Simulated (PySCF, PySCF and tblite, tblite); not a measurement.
# C4H10O3Si: telling isomers apart by computed NMR, part 4 of 4

PySCF and tblite. Atoms count from 0. The steps go on from the part before.

## (11) Single-point energy, isomer A, conformer 1: B97-D/def2-SVP

What the job is given:

```
{"job": {"xc": "B97-D", "basis": "def2-SVP", "kind": "sp"}, "charge": 0, "multiplicity": 1}
C     -2.375919    -0.030109    -0.119841
C     -0.875652    -0.158268    -0.385862
C     -0.218083     1.238162    -0.412579
O      1.179146     1.147486    -0.579746
Si     2.180138    -0.127434    -0.291100
O      3.505306     0.236186     0.513832
O      1.169535    -1.171171     0.483541
C     -0.227597    -1.093095     0.657785
H     -2.851352    -1.011537    -0.141448
H     -2.555409     0.419600     0.858481
H     -2.844908     0.596550    -0.879476
H     -0.722492    -0.612873    -1.374557
H     -0.640472     1.818042    -1.247469
H     -0.440035     1.775677     0.521508
H      2.630018    -0.693821    -1.522255
H      4.185633     0.506990     1.111406
H     -0.449425    -0.732948     1.673551
H     -0.657192    -2.101123     0.552795
```

Standard output:

```text
coarse grid: 15432 points
cycle   1  E = -672.6162589223  dE =  1.035e+00  |g| = 1.278e+00  |ddm| = 4.403e+00
cycle   2  E = -671.8859703953  dE =  7.303e-01  |g| = 2.293e+00  |ddm| = 3.708e+00
cycle   3  E = -672.9239220496  dE = -1.038e+00  |g| = 1.606e-01  |ddm| = 2.760e+00
cycle   4  E = -672.9285314306  dE = -4.609e-03  |g| = 9.184e-02  |ddm| = 2.767e-01
cycle   5  E = -672.9306497964  dE = -2.118e-03  |g| = 1.740e-02  |ddm| = 1.107e-01
cycle   6  E = -672.9307177360  dE = -6.794e-05  |g| = 7.149e-03  |ddm| = 2.500e-02
cycle   7  E = -672.9307276510  dE = -9.915e-06  |g| = 1.627e-03  |ddm| = 7.302e-03
final grid: 144104 points
cycle   8  E = -673.0578612036  dE = -8.041e-05  |g| = 8.231e-03  |ddm| = 5.769e-02
cycle   9  E = -673.0578394758  dE =  2.173e-05  |g| = 1.290e-02  |ddm| = 2.060e-02
cycle  10  E = -673.0578760839  dE = -3.661e-05  |g| = 9.872e-04  |ddm| = 1.266e-02
cycle  11  E = -673.0578762577  dE = -1.738e-07  |g| = 3.544e-04  |ddm| = 1.121e-03
cycle  12  E = -673.0578762861  dE = -2.846e-08  |g| = 7.442e-05  |ddm| = 4.261e-04
cycle  13  E = -673.0578762871  dE = -1.002e-09  |g| = 3.097e-05  |ddm| = 8.831e-05
cycle  14  E = -673.0578762873  dE = -1.739e-10  |g| = 8.800e-06  |ddm| = 3.536e-05
converged SCF energy = -673.0578762873
```

It took 21 s on 1 thread of Arm Neoverse V1, shared host; peak memory 0.5 GiB.

In short: HOMO -5.96 eV, LUMO 0.75 eV; dipole 1.34 D.

## (12) Shieldings, isomer A, conformer 2: KT2/def2-SVP

What the job is given:

```
{"job": {"xc": "KT2", "basis": "def2-SVP", "scf": {"aux": "def2-universal-jkfit"}, "kind": "nmr", "pop": false}, "charge": 0, "multiplicity": 1}
C     -1.667809     0.711050     0.138151
C     -1.016153    -0.638180    -0.179940
C     -0.165351    -0.531576    -1.464741
O      1.007688     0.225871    -1.261595
Si     1.914284     0.396253     0.101916
O      2.295972     1.898735     0.468320
O      0.980192    -0.372062     1.218731
C     -0.192984    -1.132980     1.029813
H     -2.282305     1.044566    -0.699138
H     -2.301329     0.629496     1.022401
H     -0.902747     1.464407     0.328233
H     -1.805626    -1.378508    -0.367170
H      0.102716    -1.540545    -1.812199
H     -0.763601    -0.050149    -2.253173
H      3.161055    -0.283470    -0.048132
H      2.364421     2.814861     0.689773
H     -0.810050    -1.060679     1.938274
H      0.072869    -2.190774     0.884904
```

Standard output:

```text
final grid: 144104 points
cycle   1  E = -681.4880357291  dE =  1.152e+00  |g| = 1.304e+00  |ddm| = 4.368e+00
cycle   2  E = -680.6468991782  dE =  8.411e-01  |g| = 2.397e+00  |ddm| = 3.851e+00
cycle   3  E = -681.8146058012  dE = -1.168e+00  |g| = 1.571e-01  |ddm| = 2.933e+00
cycle   4  E = -681.8194115859  dE = -4.806e-03  |g| = 8.819e-02  |ddm| = 2.996e-01
cycle   5  E = -681.8213462964  dE = -1.935e-03  |g| = 2.250e-02  |ddm| = 1.159e-01
cycle   6  E = -681.8214742614  dE = -1.280e-04  |g| = 4.265e-03  |ddm| = 3.082e-02
cycle   7  E = -681.8214774575  dE = -3.196e-06  |g| = 1.992e-03  |ddm| = 5.188e-03
cycle   8  E = -681.8214782182  dE = -7.607e-07  |g| = 4.103e-04  |ddm| = 1.993e-03
cycle   9  E = -681.8214782514  dE = -3.322e-08  |g| = 1.499e-04  |ddm| = 5.815e-04
cycle  10  E = -681.8214782570  dE = -5.590e-09  |g| = 2.437e-05  |ddm| = 1.879e-04
cycle  11  E = -681.8214782572  dE = -1.353e-10  |g| = 9.329e-06  |ddm| = 4.590e-05
converged SCF energy = -681.8214782572

GIAO shielding tensors (ppm)
atom      isotropic    diamagn.    paramagn.     s11        s22        s33       span
  0 C      175.083     249.534     -74.451    146.661    185.363    193.225     46.564
  1 C      157.421     255.765     -98.345    152.363    155.200    164.699     12.336
  2 C      123.620     246.395    -122.775    101.524    116.956    152.381     50.856
  3 O      280.839     398.093    -117.254    212.340    300.065    330.113    117.772
  4 Si     497.302     883.067    -385.765    482.405    492.514    516.987     34.582
  5 O      297.082     384.282     -87.200    264.222    295.010    332.016     67.794
  6 O      280.841     398.092    -117.251    212.335    300.076    330.111    117.777
  7 C      123.626     246.397    -122.771    101.535    116.961    152.383     50.848
  8 H       30.654      31.167      -0.513     26.670     28.360     36.932     10.262
  9 H       30.654      31.202      -0.548     26.670     28.360     36.932     10.262
 10 H       29.186      34.876      -5.691     24.659     30.737     32.160      7.501
 11 H       30.219      31.546      -1.327     25.960     28.833     35.863      9.902
 12 H       26.744      30.673      -3.929     22.508     26.150     31.574      9.067
 13 H       27.385      30.750      -3.364     23.105     26.708     32.343      9.238
 14 H       27.360      29.776      -2.416     22.960     24.518     34.603     11.643
 15 H       27.837      32.156      -4.318     19.801     20.721     42.990     23.188
 16 H       27.385      30.818      -3.433     23.105     26.708     32.343      9.238
 17 H       26.744      30.703      -3.959     22.507     26.150     31.574      9.067
```

Wall time 28 s (1 thread of Arm Neoverse V1, shared host); peak memory 0.67 GiB.

In short: HOMO -6.13 eV, LUMO 0.42 eV; dipole 1.46 D.

## (13) Single-point energy, isomer A, conformer 2: B97-D/def2-SVP

Changed since step 12:

```diff
@@ -1,2 +1,2 @@
-{"job": {"xc": "KT2", "basis": "def2-SVP", "scf": {"aux": "def2-universal-jkfit"}, "kind": "nmr", "pop": false}, "charge": 0, "multiplicity": 1}
+{"job": {"xc": "B97-D", "basis": "def2-SVP", "kind": "sp"}, "charge": 0, "multiplicity": 1}
 C     -1.667809     0.711050     0.138151
```

Standard output:

```text
coarse grid: 15432 points
cycle   1  E = -672.6093523696  dE =  1.039e+00  |g| = 1.283e+00  |ddm| = 4.398e+00
cycle   2  E = -671.8463187214  dE =  7.630e-01  |g| = 2.327e+00  |ddm| = 3.546e+00
cycle   3  E = -672.9209516684  dE = -1.075e+00  |g| = 1.503e-01  |ddm| = 2.653e+00
cycle   4  E = -672.9252353735  dE = -4.284e-03  |g| = 8.246e-02  |ddm| = 2.749e-01
cycle   5  E = -672.9268803875  dE = -1.645e-03  |g| = 2.230e-02  |ddm| = 1.056e-01
cycle   6  E = -672.9269972007  dE = -1.168e-04  |g| = 5.605e-03  |ddm| = 2.799e-02
cycle   7  E = -672.9270027600  dE = -5.559e-06  |g| = 1.986e-03  |ddm| = 5.694e-03
final grid: 144104 points
cycle   8  E = -673.0556726710  dE = -8.137e-05  |g| = 9.327e-03  |ddm| = 6.118e-02
cycle   9  E = -673.0556415704  dE =  3.110e-05  |g| = 1.534e-02  |ddm| = 2.265e-02
cycle  10  E = -673.0556909864  dE = -4.942e-05  |g| = 1.002e-03  |ddm| = 1.401e-02
cycle  11  E = -673.0556911715  dE = -1.851e-07  |g| = 3.557e-04  |ddm| = 1.204e-03
cycle  12  E = -673.0556912017  dE = -3.014e-08  |g| = 6.884e-05  |ddm| = 4.280e-04
cycle  13  E = -673.0556912025  dE = -8.649e-10  |g| = 3.307e-05  |ddm| = 9.559e-05
cycle  14  E = -673.0556912027  dE = -1.905e-10  |g| = 7.366e-06  |ddm| = 3.259e-05
converged SCF energy = -673.0556912027
```

Wall time 22 s (1 thread of Arm Neoverse V1, shared host); peak memory 0.5 GiB.

Key values: HOMO -6.04 eV, LUMO 0.66 eV; dipole 1.54 D.

## (14) Averages, isomer A: properties at KT2/def2-SVP

What the job is given:

```
{"job": {"study": "conf", "smiles": "C[C@H]1CO[Si@@H](O)OC1", "search": {"seed": 4946, "n_embed": 90, "ff_keep": 18, "window": 2.5, "nmax": 6, "temps": [250, 298.15, 350], "t_ref": 298.15, "order": 0.002}, "level": {"nmr": {"xc": "KT2", "basis": "def2-SVP", "scf": {"aux": "def2-universal-jkfit"}}, "sp": {"xc": "B97-D", "basis": "def2-SVP"}, "alter": {"geometry": "GFN1-xTB"}, "change": "KT2/def2-SVP; energies B97-D/def2-SVP; aux def2-universal-jkfit; GFN1-xTB geometries"}, "kind": "conf"}, "charge": 0, "multiplicity": 1}
C     -2.375919    -0.030109    -0.119841
C     -0.875652    -0.158268    -0.385862
C     -0.218083     1.238162    -0.412579
O      1.179146     1.147486    -0.579746
Si     2.180138    -0.127434    -0.291100
O      3.505306     0.236186     0.513832
O      1.169535    -1.171171     0.483541
C     -0.227597    -1.093095     0.657785
H     -2.851352    -1.011537    -0.141448
H     -2.555409     0.419600     0.858481
H     -2.844908     0.596550    -0.879476
H     -0.722492    -0.612873    -1.374557
H     -0.640472     1.818042    -1.247469
H     -0.440035     1.775677     0.521508
H      2.630018    -0.693821    -1.522255
H      4.185633     0.506990     1.111406
H     -0.449425    -0.732948     1.673551
H     -0.657192    -2.101123     0.552795
```

Standard output:

```text
conformer  sym    E(xTB)   E(DFT)   G(298.15 K)  weight  dipole/D
    1     Cs      0.075    0.000    0.000   0.8010    1.345
    2     Cs      0.000    0.540    0.825   0.1991    1.537

mean shielding (ppm) by class
class atoms           250 K   298.15 K      350 K
  0 C  0            179.692    179.507    179.345
  1 C  1            156.551    156.586    156.617
  2 C  2,7          121.707    121.784    121.851
  3 O  3,6          267.768    268.293    268.752
  4 Si 4            499.417    499.332    499.258
  5 O  5            294.886    294.974    295.051
  6 H  8,9,10        30.885     30.856      30.83
  7 H  11            29.799     29.816     29.831
  8 H  12,17         27.088     27.075     27.062
  9 H  13,16         27.401       27.4       27.4
 10 H  14             27.36      27.36      27.36
 11 H  15            27.808     27.809      27.81
```

Wall time 1.7 min (1 thread of Arm Neoverse V1, shared host). This counts the runs that the step sums up.

Against the first level, at 298 K (shieldings, ppm; largest changes first):

| atoms | PBE0/pcSseg-1 | KT2/def2-SVP | change |
| --- | --- | --- | --- |
| Si4 | 409.6 | 499.3 | +89.7 |
| O3, O6 | 283.7 | 268.3 | -15.4 |
| O5 | 282.3 | 295.0 | +12.6 |
| C0 | 171.2 | 179.5 | +8.3 |
| C1 | 148.7 | 156.6 | +7.9 |
| C2, C7 | 114.5 | 121.8 | +7.3 |
| H15 | 29.45 | 27.81 | -1.64 |
| H11 | 30.26 | 29.82 | -0.44 |
| H8, H9, H10 | 30.53 | 30.86 | +0.32 |
| H13, H16 | 27.68 | 27.40 | -0.28 |

Weights: from PBE0/pcSseg-1 energies 1: 35 %, 2: 65 %; from B97-D/def2-SVP energies 1: 80 %, 2: 20 % (with a dispersion term where the level has one and the same thermal terms, so they don't follow from the SCF energies alone). Times: 65 s and 1.7 min.

## (15) Which isomer fits the signals?

What the job is given:

```
{"job": {"study": "set", "relation": "diastereomers", "members": [{"smiles": "[CH3:1][C@H:2]1[CH2:3][O:4][Si@@H:5]([OH:6])[O:7][CH2:8]1"}, {"smiles": "[CH3:1][C@H:2]1[CH2:3][O:4][Si@H:5]([OH:6])[O:7][CH2:8]1"}], "charge": 0, "search": {"seed": 4946, "n_embed": 90, "ff_keep": 18, "window": 2.5, "nmax": 6, "temps": [250, 298.15, 350], "t_ref": 298.15, "order": 0.002}, "level": {"nmr": {"xc": "PBE0", "basis": "pcSseg-1"}}, "dp4": {"C": [2.0, 10], "H": [0.15, 10]}, "second_levels": [{"nmr": {"xc": "KT2", "basis": "def2-SVP", "scf": {"aux": "def2-universal-jkfit"}}, "wide": true, "sp": {"xc": "B97-D", "basis": "def2-SVP"}, "alter": {"geometry": "GFN1-xTB"}, "change": "KT2/def2-SVP; energies B97-D/def2-SVP; aux def2-universal-jkfit; GFN1-xTB geometries"}], "kind": "set"}, "charge": 0, "multiplicity": 1}
C     -2.313643    -0.063282    -0.194151
C     -0.801323    -0.148103    -0.362880
C     -0.170938     1.243788    -0.325219
O      1.222341     1.227073    -0.481121
Si     2.080165    -0.154519    -0.348882
O      3.548681     0.115462     0.249563
O      1.212091    -1.144862     0.614203
C     -0.181588    -1.032648     0.718718
H     -2.757188    -1.054580    -0.241864
H     -2.565137     0.380292     0.766798
H     -2.749633     0.548488    -0.979902
H     -0.558302    -0.594461    -1.332922
H     -0.584366     1.862838    -1.130681
H     -0.403933     1.727008     0.632898
H      2.360437    -0.752224    -1.640038
H      3.671664     0.514756     1.107902
H     -0.419444    -0.623486     1.709523
H     -0.598643    -2.045222     0.656622
```

Standard output:

```text
isomer  G rel   conformers  SMILES
A     0.256      2   C[C@H]1CO[Si@@H](O)OC1
B     0.000      2   C[C@H]1CO[Si@H](O)OC1

signals of isomer A at the second level: probabilities [0.00137, 0.99863]
```

The 2 candidates (diastereomers), with energies and dipoles from their ensembles above, at 298 K; shieldings at PBE0/pcSseg-1:

| isomer | SMILES | conformers | ΔE | ΔG | μ rms (D) |
| --- | --- | --- | --- | --- | --- |
| A | C[C@H]1CO[Si@@H](O)OC1 | 2 | 0.41 | 0.26 | 2.98 |
| B | C[C@H]1CO[Si@H](O)OC1 | 2 | 0.00 | 0.00 | 3.05 |

Energies in kcal/mol.

The signals of isomer A, computed at a second level (KT2/def2-SVP on GFN1-xTB geometries), stand in for a spectrum. The test takes 4 C values, 6 H values (hydrogens on carbon alone). Each candidate's shieldings are matched to them by assigned atoms (like hydrogens of one group may swap) by a straight-line fit, or by a shift alone where signals are few or close (slope 1; a small slope inflates the errors), and the errors are weighed by Student-t tails (C: width 2.0 ppm, H: width 0.15 ppm).

```
candidate  C slope  C mean error  C largest  H slope  H mean error  H largest  P(C)  P(H)  P(all)
        A     0.98           0.0        0.0     0.92          0.17       0.42  67.2   0.1     0.1
        B     1.02           0.4        0.9     0.90          0.03       0.06  32.8  99.9    99.9
```

Errors in ppm, probabilities in per cent.

## (16) Summary of results

This closing draws on all 4 parts.

| quantity | value |
| --- | --- |
| conformers, isomer A | 2; the first in weight is no. 2 (Cs), 65 % at 298 K |
| root-mean-square dipole, isomer A | 2.98 D |
| averaged 13C shifts, isomer A (PBE0/pcSseg-1) | 72.4, 38.2, 15.7 ppm |
| averaged 1H shifts, isomer A (PBE0/pcSseg-1) | 4.45, 4.22, 4.04, 2.27, 1.46, 1.18 ppm |
| averaged 29Si shifts, isomer A (PBE0/pcSseg-1) | -60.4 ppm |
| conformers, isomer B | 2; the first in weight is no. 1 (Cs), 83 % at 298 K |
| root-mean-square dipole, isomer B | 3.05 D |
| averaged 13C shifts, isomer B (PBE0/pcSseg-1) | 73.4, 39.1, 14.5 ppm |
| averaged 1H shifts, isomer B (PBE0/pcSseg-1) | 4.26, 4.19, 3.93, 2.19, 1.84, 0.81 ppm |
| averaged 29Si shifts, isomer B (PBE0/pcSseg-1) | -60.4 ppm |
| lowest in free energy | A, B, within 0.5 kcal/mol of one another |
| signals of A (KT2/def2-SVP on GFN1-xTB geometries) | best fit B, 100 % |

**Reading.** At 298 K conformer 2 holds 65 % of the ensemble for isomer A (69 % at 250 K, 62 % at 350 K). Among conformers of isomer A over 5 %, H8, H9, H10 differ by 0.69 ppm, while the average moves by 0.05 ppm from 250 to 350 K. Protons on O, N, S or Se exchange and bind to solvent, so their values hold for the lone molecule only. At 298 K conformer 1 holds 83 % of the ensemble for isomer B (88 % at 250 K, 80 % at 350 K). Among conformers of isomer B over 5 %, H8, H9, H10 differ by 0.61 ppm, while the average moves by 0.05 ppm from 250 to 350 K. Going from PBE0/pcSseg-1 to KT2/def2-SVP moves Si4 of isomer A most, by 89.7 ppm of raw shielding (the geometries differ too); the energies behind the two averages rank different conformers first. The test prefers B (100 %) although the signals are those of A. Carbon and hydrogen point to different candidates. The stand-in spectrum is computed, so it shares conformers and some errors with the candidates; a measured one would test harder.
